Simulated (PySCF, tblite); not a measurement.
**C2H10B2OSi: geometry, infrared bands and NMR shifts**

Wanted: the infrared bands and NMR shifts of C2H10B2OSi (`BOB(C)C[SiH3]`), by calculation.

Programs: tblite 0.8.0 and PySCF 2.14.0, with density-fitted response routines of our own. Each step states its level of theory. These are calculated values for one molecule in the gas phase, unless marked as measured. Atoms are numbered from 0 throughout.

**1. Starting geometry**

16 atoms, charge 0, multiplicity 1; geometry from: force field or distance geometry start.

Bonds of the start (Å): B0–O1 1.45, O1–B2 1.46, B2–C3 1.58, B2–C4 1.59, C4–Si5 1.88, B0–H6 1.20, B0–H7 1.18, C3–H8 1.11, C3–H9 1.12, C3–H10 1.12, C4–H11 1.12, C4–H12 1.11, Si5–H13 1.47, Si5–H14 1.47, Si5–H15 1.45.

**2. Geometry optimisation with GFN2-xTB**

Job settings and geometry (Å):

```
{"job": {"kind": "relax", "xc": "GFN2-xTB", "basis": "xTB"}, "charge": 0, "multiplicity": 1}
B      2.124300     0.245600    -1.475000
O      1.218600    -0.706100    -0.857000
B      0.547900    -0.028600     0.244500
C      0.785500    -0.628200     1.687400
C     -0.766300     0.851200     0.050400
Si    -2.079200    -0.287800    -0.655800
H      1.610900     1.035900    -2.211500
H      3.065600     0.626400    -0.864400
H     -0.210500    -0.764300     2.154300
H      1.391600     0.137100     2.233400
H      1.346400    -1.598900     1.621400
H     -1.084100     1.228100     1.050900
H     -0.602200     1.746800    -0.579700
H     -3.027700    -0.632300     0.409300
H     -1.484200    -1.557300    -1.108100
H     -2.844200     0.341500    -1.711600
```

Command:

```sh
$ OMP_NUM_THREADS=1 python probes_run.py task.json out
```

This one command runs all jobs of the session in turn.

Output:

```text
step      E/eV     max force
  0    -480.57270    3.523
  1    -480.95781    2.170
  2    -481.18272    2.341
  3    -481.26687    0.969
  4    -481.35540    0.704
  5    -481.40970    0.693
  6    -481.48357    0.666
  7    -481.53372    0.801
  8    -481.60284    0.881
  9    -481.66661    0.746
 10    -481.73357    0.578
 11    -481.78301    0.513
 12    -481.81460    0.418
 13    -481.83758    0.421
 14    -481.86528    0.438
 15    -481.89942    0.613
 16    -481.93674    0.479
 17    -481.97240    0.466
 18    -482.01387    0.444
 19    -482.06672    0.627
 20    -482.12047    0.698
 21    -482.16442    0.633
 22    -482.18239    0.546
 23    -482.22770    0.532
 24    -482.25250    0.364
 25    -482.28005    0.461
 26    -482.29801    0.387
 27    -482.31625    0.336
 28    -482.33680    0.366
 29    -482.36008    0.497
 30    -482.37492    0.346
 31    -482.38729    0.301
 32    -482.39671    0.254
 33    -482.41041    0.287
 34    -482.41855    0.261
 35    -482.42421    0.152
 36    -482.42862    0.144
 37    -482.43298    0.171
 38    -482.43675    0.232
 39    -482.43877    0.134
 40    -482.44044    0.144
 41    -482.44207    0.123
 42    -482.44447    0.096
 43    -482.44644    0.109
 44    -482.44870    0.113
 45    -482.45048    0.117
 46    -482.45237    0.103
 47    -482.45370    0.094
 48    -482.45442    0.071
 49    -482.45483    0.060
 50    -482.45520    0.051
 51    -482.45568    0.040
 52    -482.45617    0.056
 53    -482.45649    0.046
 54    -482.45669    0.034
 55    -482.45692    0.032
 56    -482.45726    0.030
 57    -482.45767    0.034
 58    -482.45800    0.040
 59    -482.45823    0.042
 60    -482.45848    0.046
 61    -482.45891    0.067
 62    -482.45961    0.078
 63    -482.46044    0.070
 64    -482.46111    0.065
 65    -482.46159    0.057
 66    -482.46201    0.049
 67    -482.46254    0.055
 68    -482.46312    0.052
 69    -482.46363    0.052
 70    -482.46406    0.057
 71    -482.46452    0.054
 72    -482.46504    0.047
 73    -482.46554    0.042
 74    -482.46593    0.043
 75    -482.46628    0.049
 76    -482.46670    0.053
 77    -482.46727    0.062
 78    -482.46790    0.052
 79    -482.46845    0.061
 80    -482.46890    0.050
 81    -482.46944    0.045
 82    -482.47001    0.075
 83    -482.47055    0.079
 84    -482.47102    0.047
 85    -482.47153    0.056
 86    -482.47213    0.059
 87    -482.47303    0.118
 88    -482.47415    0.114
 89    -482.47557    0.076
 90    -482.47643    0.091
 91    -482.47765    0.103
 92    -482.47861    0.082
 93    -482.47979    0.077
 94    -482.48044    0.076
 95    -482.48174    0.074
 96    -482.48259    0.063
 97    -482.48327    0.046
 98    -482.48368    0.057
 99    -482.48415    0.060
100    -482.48508    0.078
101    -482.48625    0.097
102    -482.48772    0.081
103    -482.48902    0.077
104    -482.48979    0.099
105    -482.49077    0.116
106    -482.49186    0.082
107    -482.49360    0.084
108    -482.49421    0.073
109    -482.49494    0.068
110    -482.49594    0.063
111    -482.49664    0.059
112    -482.49710    0.047
113    -482.49738    0.062
114    -482.49761    0.043
115    -482.49783    0.021
116    -482.49791    0.022
117    -482.49799    0.020
118    -482.49804    0.021
119    -482.49813    0.020
120    -482.49822    0.016
121    -482.49830    0.014
122    -482.49835    0.019
123    -482.49839    0.024
124    -482.49845    0.026
125    -482.49854    0.022
126    -482.49865    0.021
127    -482.49875    0.028
128    -482.49885    0.032
129    -482.49897    0.031
130    -482.49914    0.034
131    -482.49931    0.033
132    -482.49942    0.026
133    -482.49948    0.022
134    -482.49952    0.021
135    -482.49960    0.023
136    -482.49972    0.028
137    -482.49986    0.022
138    -482.49997    0.018
139    -482.50003    0.013
140    -482.50007    0.013
141    -482.50010    0.015
142    -482.50012    0.012
143    -482.50015    0.013
144    -482.50018    0.012
145    -482.50022    0.013
146    -482.50027    0.016
147    -482.50030    0.014
148    -482.50034    0.015
149    -482.50038    0.016
150    -482.50044    0.018
151    -482.50052    0.020
152    -482.50060    0.021
153    -482.50069    0.022
154    -482.50078    0.024
155    -482.50090    0.037
156    -482.50107    0.041
157    -482.50129    0.031
158    -482.50152    0.026
159    -482.50171    0.022
160    -482.50183    0.032
161    -482.50192    0.028
162    -482.50198    0.017
163    -482.50202    0.017
164    -482.50205    0.017
165    -482.50207    0.016
166    -482.50210    0.014
167    -482.50214    0.021
168    -482.50220    0.027
169    -482.50231    0.032
170    -482.50248    0.031
171    -482.50266    0.032
172    -482.50281    0.026
173    -482.50287    0.024
174    -482.50293    0.022
175    -482.50298    0.017
176    -482.50306    0.014
177    -482.50308    0.013
178    -482.50309    0.008
```

The steps of the relaxation: (not every step is listed)

```
step  energy from step 0 (eV)  largest force (eV/Å)
   0                   0.0000                3.5232
   1                  -0.3851                2.1698
   2                  -0.6100                2.3406
   3                  -0.6942                0.9689
   4                  -0.7827                0.7037
   5                  -0.8370                0.6928
   6                  -0.9109                0.6656
   7                  -0.9610                0.8006
   8                  -1.0301                0.8811
  24                  -1.6798                0.3635
  40                  -1.8677                0.1443
  56                  -1.8846                0.0304
  72                  -1.8923                0.0473
  88                  -1.9015                0.1145
 104                  -1.9171                0.0986
 120                  -1.9255                0.0157
 136                  -1.9270                0.0280
 152                  -1.9279                0.0210
 168                  -1.9295                0.0270
 173                  -1.9302                0.0236
 174                  -1.9302                0.0216
 175                  -1.9303                0.0174
 176                  -1.9304                0.0145
 177                  -1.9304                0.0129
 178                  -1.9304                0.0075
```

Close pairs (by a distance rule), those that changed most:

```
   bond  before (Å)  after (Å)  change (Å)
  B0–O1       1.452      1.296      -0.156
  O1–B2       1.457      1.308      -0.149
 C3–H10       1.123      1.087      -0.036
  C3–H9       1.119      1.089      -0.030
 C4–Si5       1.876      1.903      +0.027
 C4–H11       1.115      1.089      -0.026
  C3–H8       1.108      1.088      -0.021
Si5–H15       1.448      1.468      +0.020
```

The final coordinates are the input of the step that follows.

**3. Vibrational analysis with GFN2-xTB**

Job settings and geometry (Å):

```
{"job": {"kind": "ir", "xc": "GFN2-xTB", "basis": "xTB"}, "charge": 0, "multiplicity": 1}
B      2.255198     0.105994    -1.498121
O      1.383587     0.133695    -0.539501
B      0.482381     0.166194     0.407972
C      0.737027    -0.606437     1.785484
C     -0.885189     0.934856     0.165800
Si    -2.145014    -0.192637    -0.708256
H      2.198903    -0.748383    -2.312911
H      3.100038     0.931259    -1.546122
H     -0.124423    -1.209606     2.062912
H      0.897924     0.099014     2.598746
H      1.606676    -1.257939     1.742940
H     -1.324582     1.283370     1.099475
H     -0.735213     1.811593    -0.465516
H     -2.444049    -1.363241     0.123438
H     -1.625541    -0.640787    -2.003218
H     -3.385324     0.561997    -0.924533
```

Output:

```text
mode    cm-1     km/mol
  1      41.0      0.14
  2      63.8      0.37
  3      95.4      0.18
  4     110.9      0.02
  5     132.3      0.47
  6     164.3      0.15
  7     268.5      0.19
  8     355.5      0.39
  9     416.8      5.06
 10     446.4      1.96
 11     503.8     33.42
 12     530.7     29.36
 13     672.5     23.18
 14     751.7      3.18
 15     764.0     15.59
 16     786.8    227.76
 17     789.9    189.25
 18     797.3    428.05
 19     860.8     64.26
 20     867.3     48.86
 21     882.2    110.97
 22     952.9     54.03
 23     993.4     69.35
 24    1109.9    154.06
 25    1121.0    195.48
 26    1139.6     64.54
 27    1260.8      1.80
 28    1383.3     21.23
 29    1465.3      0.44
 30    1496.6      4.94
 31    1498.5      6.35
 32    1601.9    401.53
 33    2228.1    417.31
 34    2238.1    329.93
 35    2250.5    202.25
 36    2522.9    203.57
 37    2525.1    204.38
 38    2977.4     44.48
 39    2996.4     28.61
 40    3018.7     34.42
 41    3033.2     48.35
 42    3037.1     18.97
```

The strongest bands and the atoms that carry them (share of the mass-weighted mode):

```
cm⁻¹  km/mol                                   atoms
 787   227.8            H13 42 %, H15 25 %, H14 20 %
 797   428.1  H15 36 %, H13 34 %, H14 18 %, Si5 11 %
1602   401.5               O1 56 %, B0 23 %, B2 19 %
2228   417.3                                H15 90 %
2238   329.9                                H13 86 %
2250   202.2                                H14 90 %
2523   203.6                        H6 55 %, H7 42 %
2525   204.4               H7 51 %, H6 38 %, B0 11 %
```

**4. NMR shieldings: PBE0/pcSseg-1**

The job, as its differences from that of step 3:

```diff
@@ -1,2 +1,2 @@
-{"job": {"kind": "ir", "xc": "GFN2-xTB", "basis": "xTB"}, "charge": 0, "multiplicity": 1}
+{"job": {"kind": "nmr", "xc": "PBE0", "basis": "pcSseg-1"}, "charge": 0, "multiplicity": 1}
 B      2.255198     0.105994    -1.498121
```

Level: GIAO PBE0/pcSseg-1 NMR shielding, non-relativistic, gas phase.

Output:

```text
coarse grid: 13256 points
cycle   1  E = -496.1788195417  dE =  4.147e-01  |g| = 6.803e-01  |ddm| = 3.328e+00
cycle   2  E = -496.0690408486  dE =  1.098e-01  |g| = 1.017e+00  |ddm| = 1.086e+00
cycle   3  E = -496.2703715131  dE = -2.013e-01  |g| = 1.277e-01  |ddm| = 7.098e-01
cycle   4  E = -496.2734728931  dE = -3.101e-03  |g| = 3.302e-02  |ddm| = 9.386e-02
cycle   5  E = -496.2737293456  dE = -2.565e-04  |g| = 8.333e-03  |ddm| = 3.170e-02
cycle   6  E = -496.2737485260  dE = -1.918e-05  |g| = 2.075e-03  |ddm| = 9.324e-03
cycle   7  E = -496.2737495254  dE = -9.993e-07  |g| = 3.811e-04  |ddm| = 1.786e-03
final grid: 121688 points
cycle   8  E = -496.3167888480  dE = -4.343e-05  |g| = 9.949e-03  |ddm| = 2.344e-02
cycle   9  E = -496.3167682793  dE =  2.057e-05  |g| = 1.474e-02  |ddm| = 1.405e-02
cycle  10  E = -496.3168090051  dE = -4.073e-05  |g| = 1.309e-03  |ddm| = 8.345e-03
cycle  11  E = -496.3168093964  dE = -3.913e-07  |g| = 2.525e-04  |ddm| = 1.255e-03
cycle  12  E = -496.3168094085  dE = -1.210e-08  |g| = 7.838e-05  |ddm| = 2.234e-04
cycle  13  E = -496.3168094101  dE = -1.635e-09  |g| = 1.983e-05  |ddm| = 7.631e-05
cycle  14  E = -496.3168094102  dE = -8.572e-11  |g| = 5.550e-06  |ddm| = 1.916e-05
converged SCF energy = -496.3168094102

GIAO shielding tensors (ppm)
atom      isotropic    diamagn.    paramagn.     s11        s22        s33       span
  0 B       60.744     196.238    -135.494     15.866     55.239    111.128     95.262
  1 O       14.713     389.505    -374.792   -116.816     26.310    134.645    251.461
  2 B       54.446     193.989    -139.543     -1.534     61.839    103.034    104.568
  3 C      178.369     253.189     -74.820    166.917    172.157    196.033     29.116
  4 C      179.876     258.408     -78.532    168.784    171.105    199.738     30.954
  5 Si     425.892     879.998    -454.105    401.177    408.555    467.946     66.769
  6 H       26.283      31.010      -4.727     25.537     26.019     27.292      1.755
  7 H       26.301      30.016      -3.716     25.637     26.147     27.119      1.482
  8 H       30.898      31.785      -0.887     26.882     30.422     35.389      8.507
  9 H       31.031      30.054       0.978     27.348     28.928     36.819      9.471
 10 H       31.505      30.772       0.733     27.551     29.002     37.962     10.411
 11 H       31.117      32.572      -1.455     27.403     29.267     36.680      9.277
 12 H       31.408      32.643      -1.235     27.569     28.692     37.962     10.393
 13 H       27.769      29.526      -1.757     24.315     26.547     32.446      8.131
 14 H       27.774      29.627      -1.854     24.087     26.421     32.813      8.727
 15 H       27.597      28.520      -0.922     24.347     25.169     33.275      8.928
```

Wall time 35 s (1 thread of Arm Neoverse N1, shared host); peak memory 0.73 GiB.

The references, computed at this level on geometries of the same kind, shield at (ppm): 1H TMS 31.72, 13C TMS 186.9, 29Si TMS 349.2, 17O H2O 336.1, 11B BF3·OEt2 100.1. Their shielding less the atom's gives the shift. The references are single molecules in the gas phase, so shifts against H2O, NH3, PH3, H3PO4 or CFCl3 are not on the usual liquid scales and can be off by tens of ppm. Atoms listed in one row are averaged.

```
        atoms                                environment  σ (ppm)  δ (ppm)  δ scaled to CDCl3
           C3                  methyl carbon bonded to B    178.4      8.6                6.4
           C4                 sp3 CH2 bonded to B and Si    179.9      7.0                5.0
       H6, H7            hydrogen on a boron bonded to O    26.29     5.43                  –
H13, H14, H15          hydrogen on a silicon bonded to C    27.71     4.00                  –
  H8, H9, H10    hydrogen on a methyl carbon bonded to B    31.14     0.57               0.64
     H11, H12  hydrogen on an sp3 CH2 bonded to B and Si    31.26     0.45               0.53
           B2                     boron bonded to 2 C, O     54.4     45.6                  –
           B0                     boron bonded to O, 2 H     60.7     39.3                  –
           O1                       oxygen bonded to 2 B     14.7    321.4                  –
          Si5                   silicon bonded to C, 3 H    425.9    -76.7                  –
```

The scaled column applies a straight-line fit of computed shieldings to shifts measured in CDCl3 (root-mean-square error 0.16 ppm for H, 1.9 ppm for C).

The run also stored atomic charges by several schemes (e):

```
atoms  Mulliken    IAO  Hirshfeld  ESP fit
   B0      0.22   0.15       0.18     0.40
   O1     -0.33  -0.31      -0.15    -0.25
   B2      0.52   0.41       0.24     0.51
   C3     -0.51  -0.59      -0.20    -0.69
   C4     -0.74  -0.69      -0.23    -0.52
  Si5      0.46   0.62       0.32     0.49
```

Mayer bond orders: B0–O1 1.24, O1–B2 1.12, B2–C3 1.03, B2–C4 0.99, C4–Si5 0.91.

**5. Summary of results**

| quantity | value |
| --- | --- |
| strongest single infrared mode (GFN2-xTB) | 797 cm⁻¹, 428 km/mol |
| zero-point energy (GFN2-xTB) | 73.1 kcal/mol |
| 13C shifts against TMS (PBE0/pcSseg-1) | 8.6, 7.0 ppm |
| 1H shifts against TMS (PBE0/pcSseg-1, means over atoms taken as alike) | 5.43, 4.00, 0.57, 0.45 ppm |
| 11B shifts against BF3·OEt2 (PBE0/pcSseg-1) | 45.6, 39.3 ppm |
| 17O shifts against H2O (PBE0/pcSseg-1) | 321.4 ppm |
| 29Si shifts against TMS (PBE0/pcSseg-1) | -76.7 ppm |

**Reading.** Relaxing lowered the energy by 1.930 eV in 178 steps; the close pair that moved most is B0–O1, from 1.452 to 1.296 Å. All 42 modes are real, so the xTB geometry is a minimum. The strongest single mode, at 797 cm⁻¹, is carried by H15, H13, H14, Si5. GFN2-xTB is a fitted tight-binding method: band positions and strengths are rough. Its intensities can rank the bands wrongly. At PBE0/pcSseg-1: The widest tensor belongs to O1: span 251 ppm, with a paramagnetic part of -375 ppm.
